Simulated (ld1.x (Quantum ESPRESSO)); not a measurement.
# Tb: generating and testing a TM potential

Task: generate the file, and judge it by its errors in other configurations, its logarithmic derivatives, its ghosts and its cutoff.

The numbers are computed with ld1.x (Quantum ESPRESSO) 7.5 (PBE, scalar-relativistic, spin-unpolarised reference atom).

### 1 The design

The settings as typed:

| Item | Value |
| --- | --- |
| element | terbium (Tb, Z = 65) |
| type | norm-conserving Troullier–Martins (Kleinman–Bylander form) |
| frozen core | [Xe] |
| valence charge | 11 |
| reference configuration | 4f9 5d0 6s2 6p0 |
| partial waves | 6s (bound): rc 3.15 bohr; 6p (bound, empty): rc 4.20 bohr; 5d (bound, empty): rc 2.45 bohr; 4f (bound): rc 1.25 bohr |
| local potential | the f channel |
| core correction | Bessel-smoothed model core inside 1.25 bohr |

An earlier all-electron run gives the scale for the radii.

All-electron outer shells of the reference configuration (PBE, scalar-relativistic, ld1.x):

```tsv
shell	level (eV)	outermost node (bohr)	outermost maximum (bohr)
5s	-47.48	0.64	1.18
5p	-24.83	0.69	1.35
6s	-3.70	1.60	3.54
4f	-3.03	–	0.56
5d	-1.30	0.78	2.12
6p	-1.17	1.96	4.83
```

### 2 Generation

Input file Tb.in:

```
 &input
   title='Tb', zed=65., rel=1, dft='PBE', iswitch=3,
   config='[Xe] 4f9 5d0 6s2 6p0',
   nld=4, rlderiv=4.55, eminld=-2.0, emaxld=5.0, deld=0.02
 /
 &inputp
   pseudotype=2, tm=.true., lloc=3,
   nlcc=.true., new_core_ps=.true., rcore=1.25,
   file_pseudopw='Tb.UPF', file_wfcaegen='ae.wfc', file_wfcncgen='nc.wfc', file_beta='beta', file_chi='chi'
 /
4
6S  1  0   2.00   0.00  3.15  3.15  0.0
6P  2  1   0.00   0.00  4.20  4.20  0.0
5D  3  2   0.00   0.00  2.45  2.45  0.0
4F  4  3   9.00   0.00  1.25  1.25  0.0
 &test
   configts(1)='4f9 5d0 6s2 6p0'
 /
```

The run is started by

```
$ ld1.x < Tb.in > Tb.out
```

The output, Tb.out (without the banner and most projector matrices):

```text
     Program LD1 v.7.5
     --------------------------- All-electron run ----------------------------

     Tb
     scalar relativistic calculation

     atomic number is 65.00
     dft =PBE   lsd =0 sic =0 latt =0  beta=0.20 tr2=1.0E-14
     Exchange-correlation= PBE
                           (   1   4   3   4   0   0   0)
     mesh =1263 r(mesh) =  99.54529 a.u. xmin = -7.00 dx = 0.01250
     1 Ry =  13.60569312 eV, c = 137.03599908

     n l     nl                  e(Ry)          e(Ha)          e(eV)
     1 0     1S 1( 2.00)     -3811.8057     -1905.9029    -51862.2592
     2 0     2S 1( 2.00)      -631.8709      -315.9354     -8597.0414
     2 1     2P 1( 6.00)      -561.4285      -280.7143     -7638.6239
     3 0     3S 1( 2.00)      -140.1452       -70.0726     -1906.7726
     3 1     3P 1( 6.00)      -118.4253       -59.2126     -1611.2582
     4 0     4S 1( 2.00)       -27.7556       -13.8778      -377.6348
     4 1     4P 1( 6.00)       -20.6065       -10.3033      -280.3658
     3 2     3D 1(10.00)       -90.1443       -45.0722     -1226.4764
     5 0     5S 1( 2.00)        -3.4900        -1.7450       -47.4834
     5 1     5P 1( 6.00)        -1.8249        -0.9125       -24.8292
     4 2     4D 1(10.00)       -10.7983        -5.3992      -146.9188
     4 3     4F 1( 9.00)        -0.2226        -0.1113        -3.0293
     5 2     5D 1( 0.00)        -0.0956        -0.0478        -1.3001
     6 0     6S 1( 2.00)        -0.2723        -0.1361        -3.7045
     6 1     6P 1( 0.00)        -0.0861        -0.0431        -1.1719

     final scf error:  9.3E-15 reached in  29 iterations

     Etot =  -23417.890058 Ry,  -11708.945029 Ha, -318616.625721 eV

     Ekin =   25206.987023 Ry,   12603.493512 Ha,  342958.529995 eV
     Encl =  -57232.422066 Ry,  -28616.211033 Ha, -778686.771319 eV
     Eh   =    9119.289929 Ry,    4559.644965 Ha,  124074.260275 eV
     Exc  =    -511.744945 Ry,    -255.872472 Ha,   -6962.644673 eV

     normalization and overlap integrals

     s(1S/1S) =  1.000000  <r> =   0.0215  <r2> =    0.0006  r(max) =   0.0136
     s(2S/2S) =  1.000000  <r> =   0.0915  <r2> =    0.0099  r(max) =   0.0772
     s(2P/2P) =  1.000000  <r> =   0.0809  <r2> =    0.0080  r(max) =   0.0632
     s(3S/3S) =  1.000000  <r> =   0.2393  <r2> =    0.0655  r(max) =   0.2205
     s(3P/3P) =  1.000000  <r> =   0.2381  <r2> =    0.0657  r(max) =   0.2150
     s(4S/4S) =  1.000000  <r> =   0.5414  <r2> =    0.3309  r(max) =   0.5031
     s(4P/4P) =  1.000000  <r> =   0.5736  <r2> =    0.3743  r(max) =   0.5289
     s(3D/3D) =  1.000000  <r> =   0.2165  <r2> =    0.0551  r(max) =   0.1761
     s(5S/5S) =  1.000000  <r> =   1.3267  <r2> =    1.9829  r(max) =   1.1772
     s(5P/5P) =  1.000000  <r> =   1.5733  <r2> =    2.8232  r(max) =   1.3507
     s(4D/4D) =  1.000000  <r> =   0.6238  <r2> =    0.4517  r(max) =   0.5491
     s(4F/4F) =  1.000000  <r> =   0.9101  <r2> =    1.1651  r(max) =   0.5561
     s(5D/5D) =  1.000000  <r> =   3.4626  <r2> =   15.4701  r(max) =   2.1183
     s(6S/6S) =  1.000000  <r> =   4.1636  <r2> =   19.7612  r(max) =   3.5364
     s(6P/6P) =  1.000000  <r> =   5.9742  <r2> =   41.2636  r(max) =   4.8337

     ------------------------ End of All-electron run ------------------------

     --------------------- Generating NC pseudopotential ---------------------

      Generating local pot.: lloc=3, matching radius rcloc =   1.2500

      Computing core charge for nlcc:

       r > 1.25 : true rho core
      Core charge pseudized with two Bessel functions
      Integrated core pseudo-charge :  13.34

      Wfc   6S  rcut= 3.160  Using Troullier-Martins method

      Wfc   6P  rcut= 4.160  Using Troullier-Martins method

      Wfc   5D  rcut= 2.461  Using Troullier-Martins method

     ------------------- End of pseudopotential generation -------------------

     [... the all-electron block is printed once more ...]


     Computing logarithmic derivative in   4.56940
     Computing logarithmic derivative in   4.56940
     Computing the partial wave expansion
     R is outside the sphere for l=    0 j= 0.00
     R is outside the sphere for l=    1 j= 0.00
     R is outside the sphere for l=    2 j= 0.00
       no projector for channel:   3

     ---------------------- Testing the pseudopotential ----------------------

     Tb
     scalar relativistic calculation

     atomic number is 65.00   valence charge is 11.00
     dft =PBE   lsd =0 sic =0 latt =0  beta=0.20 tr2=1.0E-14
     mesh =1263 r(mesh) =  99.54529 xmin = -7.00 dx = 0.01250

     n l     nl             e AE (Ry)        e PS (Ry)    De AE-PS (Ry)
     4 3     4F   1( 9.00)       -0.22265       -0.22264       -0.00001
     3 2     5D   1( 0.00)       -0.09556       -0.09556       -0.00000
     1 0     6S   1( 2.00)       -0.27228       -0.27228        0.00000
     2 1     6P   1( 0.00)       -0.08613       -0.08613        0.00000

     eps = 7.6E-15  iter = 35

     Etot =  -23417.890058 Ry,  -11708.945029 Ha, -318616.625721 eV
     Etotps =  -110.135176 Ry,     -55.067588 Ha,   -1498.465401 eV

     Ekin =     264.622657 Ry,     132.311329 Ha,    3600.374666 eV
     Encl =    -426.436656 Ry,    -213.218328 Ha,   -5801.966277 eV
     Ehrt =      91.762074 Ry,      45.881037 Ha,    1248.486623 eV
     Ecxc =     -40.613106 Ry,     -20.306553 Ha,    -552.569462 eV
     (Ecc =     -18.199519 Ry,      -9.099759 Ha,    -247.617064 eV)
     Epseu=       0.529855 Ry,       0.264928 Ha,       7.209048 eV

     ---------------------- End of pseudopotential test ----------------------
```

Wall time 5 s (1 thread of Neoverse-V1, shared host). This counts the later configuration tests of the new file too.

Partial waves on a coarse radial grid (AE all-electron, PS pseudo):

| r (bohr) | 4f AE | 4f PS |
| --- | --- | --- |
| 0.210 | 0.4346 | 0.1050 |
| 0.420 | 0.9874 | 0.7946 |
| 0.630 | 1.0500 | 1.2121 |
| 0.840 | 0.9128 | 0.9917 |
| 1.050 | 0.7485 | 0.7534 |
| 1.260 | 0.6046 | 0.6046 |
| 1.470 | 0.4875 | 0.4875 |
| 1.680 | 0.3945 | 0.3945 |
| 1.890 | 0.3210 | 0.3210 |
| 2.100 | 0.2632 | 0.2632 |
| 2.310 | 0.2174 | 0.2174 |
| 2.520 | 0.1811 | 0.1811 |
| 2.730 | 0.1520 | 0.1520 |
| 2.940 | 0.1285 | 0.1285 |
| 3.150 | 0.1095 | 0.1095 |
| 3.360 | 0.0939 | 0.0939 |
| 3.570 | 0.0810 | 0.0810 |
| 3.780 | 0.0702 | 0.0702 |
| 3.990 | 0.0611 | 0.0611 |
| 4.200 | 0.0533 | 0.0533 |
| 4.410 | 0.0467 | 0.0467 |
| 4.620 | 0.0409 | 0.0409 |
| 4.830 | 0.0359 | 0.0359 |
| 5.040 | 0.0316 | 0.0316 |
| 5.250 | 0.0278 | 0.0278 |
| 5.460 | 0.0245 | 0.0245 |

### 3 Transferability test

Input file Tb.test.in:

```
 &input
   title='Tb', zed=65., rel=1, dft='PBE', iswitch=2,
   config='[Xe] 4f9 5d0 6s2 6p0'
 /
 &test
   file_pseudo='Tb.UPF', nconf=8,
   configts(1)='4f9 5d0 6s2 6p0',
   configts(2)='4f9 5d0 6s1 6p0',
   configts(3)='4f9 5d0 6s0 6p0',
   configts(4)='4f8 5d0 6s0 6p0',
   configts(5)='4f9 5d1 6s0 6p0',
   configts(6)='4f8 5d1 6s2 6p0',
   configts(7)='4f10 5d0 6s0 6p0',
   configts(8)='4f8 5d0 6s2 6p0'
 /
```

The run is started by

```
$ ld1.x < Tb.test.in > Tb.test.out
```

Tb.test.out, the pseudopotential blocks, each with the warnings that came before it:

```text
     ---------------------- Testing the pseudopotential ----------------------

     Tb
     scalar relativistic calculation

     atomic number is 65.00   valence charge is 11.00
     dft =PBE   lsd =0 sic =0 latt =0  beta=0.20 tr2=1.0E-14
     mesh =1263 r(mesh) =  99.54529 xmin = -7.00 dx = 0.01250

     n l     nl             e AE (Ry)        e PS (Ry)    De AE-PS (Ry)
     4 3     4F   1( 9.00)       -0.22265       -0.22264       -0.00001
     3 2     5D   1( 0.00)       -0.09556       -0.09556       -0.00000
     1 0     6S   1( 2.00)       -0.27228       -0.27228        0.00000
     2 1     6P   1( 0.00)       -0.08613       -0.08613       -0.00000

     eps = 2.9E-16  iter = 36

     Etot =  -23417.890058 Ry,  -11708.945029 Ha, -318616.625721 eV
     Etotps =  -110.135176 Ry,     -55.067588 Ha,   -1498.465409 eV

     Ekin =     264.622655 Ry,     132.311327 Ha,    3600.374634 eV
     Encl =    -426.436655 Ry,    -213.218327 Ha,   -5801.966259 eV
     Ehrt =      91.762075 Ry,      45.881037 Ha,    1248.486629 eV
     Ecxc =     -40.613106 Ry,     -20.306553 Ha,    -552.569463 eV
     (Ecc =     -18.199519 Ry,      -9.099759 Ha,    -247.617064 eV)
     Epseu=       0.529855 Ry,       0.264928 Ha,       7.209050 eV

     ---------------------- End of pseudopotential test ----------------------

     ---------------------- Testing the pseudopotential ----------------------

     Tb
     [...]
     n l     nl             e AE (Ry)        e PS (Ry)    De AE-PS (Ry)
     4 3     4F   1( 9.00)       -0.68946       -0.68545       -0.00400
     3 2     5D   1( 0.00)       -0.51132       -0.51138        0.00005
     1 0     6S   1( 1.00)       -0.64230       -0.64302        0.00072
     2 1     6P   1( 0.00)       -0.39677       -0.39703        0.00027

     eps = 9.4E-15  iter = 31

     Etot =  -23417.437082 Ry,  -11708.718541 Ha, -318610.462666 eV
     Etotps =  -109.681888 Ry,     -54.840944 Ha,   -1492.298113 eV
     dEtot_ae =       0.452976 Ry
     dEtot_ps =       0.453288 Ry,   Delta E=      -0.000312 Ry

     [...]
     ---------------------- End of pseudopotential test ----------------------

     Warning: n=2, l=1 expected 0 nodes, found 2
     ---------------------- Testing the pseudopotential ----------------------

     Tb
     [...]
     n l     nl             e AE (Ry)        e PS (Ry)    De AE-PS (Ry)
     4 3     4F   1( 9.00)       -1.23653       -1.23876        0.00223
     3 2     5D   1( 0.00)       -0.99868       -1.00687        0.00819  !
     1 0     6S   1( 0.00)       -1.05344       -1.06352        0.01008  !
     2 1     6P   1( 0.00)       -0.73916       -0.73916        0.00000

     eps = 4.6E-15  iter = 20

     Etot =  -23416.590081 Ry,  -11708.295041 Ha, -318598.938634 eV
     Etotps =  -108.830967 Ry,     -54.415484 Ha,   -1480.720744 eV
     dEtot_ae =       1.299977 Ry
     dEtot_ps =       1.304209 Ry,   Delta E=      -0.004232 Ry

     [...]
     ---------------------- End of pseudopotential test ----------------------

     Warning: n=1, l=0 expected 0 nodes, found 2
     Warning: n=3, l=2 expected 0 nodes, found 1
     ---------------------- Testing the pseudopotential ----------------------

     Tb
     [...]
     n l     nl             e AE (Ry)        e PS (Ry)    De AE-PS (Ry)
     4 3     4F   1( 8.00)       -2.51531       -2.72123        0.20592  !
     3 2     5D   1( 0.00)       -1.82132       -1.82132        0.00000
     1 0     6S   1( 0.00)       -1.67715       -1.99652        0.31937  !
     2 1     6P   1( 0.00)       -1.27135       -1.27135        0.00000

     eps = 6.1E-15  iter = 12

     Etot =  -23414.730380 Ry,  -11707.365190 Ha, -318573.636102 eV
     Etotps =  -106.879752 Ry,     -53.439876 Ha,   -1454.173109 eV
     dEtot_ae =       3.159679 Ry
     dEtot_ps =       3.255424 Ry,   Delta E=      -0.095745 Ry

     [...]
     ---------------------- End of pseudopotential test ----------------------

     Warning: n=4, l=3 expected 0 nodes, found 1
     ---------------------- Testing the pseudopotential ----------------------

     Tb
     [...]
     n l     nl             e AE (Ry)        e PS (Ry)    De AE-PS (Ry)
     4 3     4F   1( 9.00)       -0.56756       -0.54561       -0.02195  !
     3 2     5D   1( 1.00)       -0.43214       -0.42954       -0.00260
     1 0     6S   1( 0.00)       -0.58770       -0.58970        0.00200
     2 1     6P   1( 0.00)       -0.35860       -0.36140        0.00281

     eps = 1.8E-15  iter = 67

     Etot =  -23417.293439 Ry,  -11708.646719 Ha, -318608.508297 eV
     Etotps =  -109.535250 Ry,     -54.767625 Ha,   -1490.302999 eV
     dEtot_ae =       0.596620 Ry
     dEtot_ps =       0.599926 Ry,   Delta E=      -0.003306 Ry

     [...]
     ---------------------- End of pseudopotential test ----------------------

     BEWARE! Errors in PS-KS equations
     ---------------------- Testing the pseudopotential ----------------------

     Tb
     [...]
     n l     nl             e AE (Ry)        e PS (Ry)    De AE-PS (Ry)
     4 3     4F   1( 8.00)       -0.65926       -2.72123        2.06197  !
     3 2     5D   1( 1.00)       -0.17811       -0.21340        0.03528  !
     1 0     6S   1( 2.00)       -0.30826       -0.40159        0.09333  !
     2 1     6P   1( 0.00)       -0.09790       -0.09790        0.00000

     eps = 4.8E-15  iter = 38

     Etot =  -23417.588581 Ry,  -11708.794291 Ha, -318612.523920 eV
     Etotps =  -107.896335 Ry,     -53.948167 Ha,   -1468.004422 eV
     dEtot_ae =       0.301477 Ry
     dEtot_ps =       2.238841 Ry,   Delta E=      -1.937364 Ry

     [...]
     ---------------------- End of pseudopotential test ----------------------

     BEWARE! Errors in PS-KS equations
     ---------------------- Testing the pseudopotential ----------------------

     Tb
     [...]
     n l     nl             e AE (Ry)        e PS (Ry)    De AE-PS (Ry)
     4 3     4F   1(10.00)       -0.26556       -0.00000       -0.26556  !
     3 2     5D   1( 0.00)       -0.35798       -0.35798        0.00000
     1 0     6S   1( 0.00)       -0.54316       -0.54316        0.00000
     2 1     6P   1( 0.00)       -0.32901       -0.32901        0.00000

     eps = 7.9E-15  iter = 53

     Etot =  -23417.306725 Ry,  -11708.653362 Ha, -318608.689064 eV
     Etotps =   -45.507470 Ry,     -22.753735 Ha,    -619.160678 eV
     dEtot_ae =       0.583334 Ry
     dEtot_ps =      64.627706 Ry,   Delta E=     -64.044372 Ry

     [...]
     ---------------------- End of pseudopotential test ----------------------

     ---------------------- Testing the pseudopotential ----------------------

     Tb
     [...]
     n l     nl             e AE (Ry)        e PS (Ry)    De AE-PS (Ry)
     4 3     4F   1( 8.00)       -1.29901       -1.42741        0.12840  !
     3 2     5D   1( 0.00)       -0.72104       -0.72104        0.00000
     1 0     6S   1( 2.00)       -0.75870       -0.75290       -0.00581  !
     2 1     6P   1( 0.00)       -0.47078       -0.47078        0.00000

     eps = 5.8E-15  iter = 20

     Etot =  -23417.151455 Ry,  -11708.575728 Ha, -318606.576513 eV
     Etotps =  -109.336185 Ry,     -54.668092 Ha,   -1487.594576 eV
     dEtot_ae =       0.738603 Ry
     dEtot_ps =       0.798992 Ry,   Delta E=      -0.060388 Ry

     [...]
     ---------------------- End of pseudopotential test ----------------------
```

2 tests gave no usable energy difference (4f8 5d1 6s2 6p0; 4f10 5d0 6s0 6p0).

Excitation and ionisation energies from 4f9 5d0 6s2 6p0, with the error of the potential. A star marks tests that logged a warning. The frozen-core shift comes from a second all-electron run, not shown, with the core orbitals held at their reference shape; it is that run's ΔE less the relaxed one.

```csv
valence configuration,charge,ΔE all-electron (eV),error AE − PS (meV),frozen-core shift (meV)
4f9 5d0 6s1 6p0,+1,6.163,-4.2,+8.6
4f9 5d0 6s0 6p0 *,+2,17.687,-58,+56
4f8 5d0 6s0 6p0 *,+3,42.990,-1303,+1616
4f9 5d1 6s0 6p0 *,+1,8.117,-45,+14
4f8 5d0 6s2 6p0,+1,10.049,-822,n/a
```

### 4 Scattering by logarithmic derivatives

Taken from the files of the generation run. The phase is arctan(r·u′/u) with u = r·R, unwrapped, with energies in Ry. A pole is an energy at which the radial function vanishes at the test radius. The pseudo phase is shifted by a multiple of π to meet the all-electron one at the reference energy. Levels narrower than the energy grid can be missing from the poles. The last column is the largest difference on the grid between −1 and +1 Ry.

| channel | radius (bohr) | reference (Ry) | poles AE | poles PS | window around the reference with phases within 0.05 rad (Ry) | largest difference near zero (rad) |
| --- | --- | --- | --- | --- | --- | --- |
| s | 4.57 | -0.27 | 0.17, 2.83 | 0.15, 1.14, 3.56 | below 0.5 | 2.192 |
| p | 4.57 | -0.09 | -1.83, 0.73, 3.61 | 0.65, 2.28 | -1.8 to 0.8 | 0.054 |
| d | 4.57 | -0.10 | 0.06, 1.88 | 0.06, 1.88 | the whole range | 0.001 |
| f | 4.57 | -0.22 | -0.23, 1.47, 3.75 | -0.23, 1.48, 3.84 | below 2.2 | 0.010 |

Phases (rad) along the scan:

| E (Ry) | s AE | s PS | d AE | d PS |
| --- | --- | --- | --- | --- |
| -2.00 | 1.397 | 1.397 | 1.413 | 1.413 |
| -1.52 | 1.361 | 1.361 | 1.389 | 1.389 |
| -1.04 | 1.286 | 1.285 | 1.348 | 1.348 |
| -0.56 | 0.951 | 0.948 | 1.246 | 1.246 |
| -0.08 | -1.376 | -1.379 | -1.008 | -1.008 |
| 0.40 | -1.666 | -1.696 | -1.904 | -1.904 |
| 0.88 | -1.883 | -4.075 | -3.762 | -3.761 |
| 1.36 | -3.418 | -4.848 | -4.565 | -4.565 |
| 1.84 | -4.495 | -5.631 | -4.705 | -4.705 |
| 2.32 | -4.642 | -7.574 | -4.794 | -4.795 |
| 2.80 | -4.709 | -7.758 | -4.937 | -4.938 |
| 3.28 | -4.761 | -7.827 | -6.130 | -6.160 |
| 3.76 | -4.825 | -7.872 | -7.626 | -7.629 |
| 4.24 | -4.971 | -7.916 | -7.769 | -7.771 |
| 4.72 | -6.376 | -7.980 | -7.828 | -7.829 |

### 5 Cutoff and ghost test in a Bessel basis

A separate test, outside the generator: the pseudo-atom's Hamiltonian at the reference potential is diagonalised in spherical Bessel functions j_l(qr) that vanish at 20 bohr, with q² up to the cutoff.

All-electron valence levels (Ry): 6s -0.2723, 6p -0.0861, 5d -0.0956, 4f -0.2226. The lowest levels of each channel (Ry) by cutoff; the last column sums, over occupied levels, occupation times the distance from the level at 400 Ry. A positive value at high cutoff is not a bound level.

| cutoff (Ry) | s #1 | s #2 | s #3 | p #1 | p #2 | p #3 | d #1 | d #2 | f #1 | Σ f·Δε (mRy) |
| --- | --- | --- | --- | --- | --- | --- | --- | --- | --- | --- |
| 8 | -20.2085 | -0.2718 | 0.0010 | -3.0218 | -0.0861 | 0.0475 | -0.0633 | 0.0562 | 0.0939 | 2848.9 |
| 18 | -39.2782 | -0.2723 | -0.0001 | -12.2795 | -0.0861 | 0.0475 | -0.0951 | 0.0511 | 0.0939 | 2847.9 |
| 35 | -52.7112 | -2.9926 | -0.2723 | -26.6755 | -0.0861 | 0.0472 | -0.0955 | 0.0510 | 0.0939 | 2847.8 |
| 55 | -58.9399 | -8.1317 | -0.2723 | -35.4391 | -0.4259 | -0.0861 | -0.0956 | 0.0510 | 0.0939 | 2847.8 |
| 90 | -61.3172 | -14.6556 | -0.2723 | -41.1786 | -1.9736 | -0.0861 | -1.4882 | -0.0956 | 0.0938 | 2847.6 |
| 140 | -61.5498 | -17.5621 | -0.2723 | -42.4131 | -3.6276 | -0.0861 | -5.2279 | -0.0956 | 0.0486 | 2440.3 |
| 230 | -61.5556 | -17.8394 | -0.2723 | -42.4583 | -3.9676 | -0.0861 | -5.8443 | -0.0956 | -0.2211 | 13.2 |
| 260 | -61.5569 | -17.8402 | -0.2723 | -42.4597 | -3.9678 | -0.0861 | -5.8448 | -0.0956 | -0.2222 | 3.1 |
| 400 | -61.5578 | -17.8442 | -0.2723 | -42.4615 | -3.9693 | -0.0861 | -5.8462 | -0.0956 | -0.2226 | 0.0 |

The sum stays within 10 mRy from 260 Ry and within 1 mRy only somewhere over 300 Ry. The sum leaves out empty levels, which can need more. Ghost test: ghost states, bound below the all-electron valence or empty levels of the same l: s at -837.5 eV, p at -577.7 eV, s at -242.8 eV, d at -79.5 eV, p at -54.0 eV.

### 6 Outcome

| quantity | value |
| --- | --- |
| cutoffs for 10 and 1 mRy, occupied levels | 260 Ry and over 300 Ry |
| bound ghosts | s at -837.54 eV, p at -577.72 eV, s at -242.78 eV, d at -79.54 eV and 1 more |
| largest test error (AE − PS) | -1303 meV, for 4f8 5d0 6s0 6p0 (one of 5 tests with a warning) (2 tests unsolved) |
| largest phase difference near zero energy, channels read | 2.192 rad |

A bound ghost (s, p, d) makes it unfit for use: electrons can fall into a state that the atom doesn't have. By total energies transferability is poor: the largest error is 1303 meV on 43.0 eV, for 4f8 5d0 6s0 6p0. Freezing the core accounts for most of it. Of the tests 2 gave no usable energy difference, which is a warning in itself. The potential is very hard: the looser tolerance needs 260 Ry. The tighter tolerance needs over 300 Ry, and converged work needs a cutoff nearer that. The slowest occupied level is 4f: taken alone it needs 260 Ry to come within 1 mRy, against 8 Ry for 6s. Of the channels read, s scatters worst near zero energy, by up to 2.19 rad. The pseudo curves have a pole with no partner nearby in the atom's: s at 1.14 Ry. At positive energy that is a spurious or a displaced resonance. All of this concerns the isolated atom, not yet a solid.
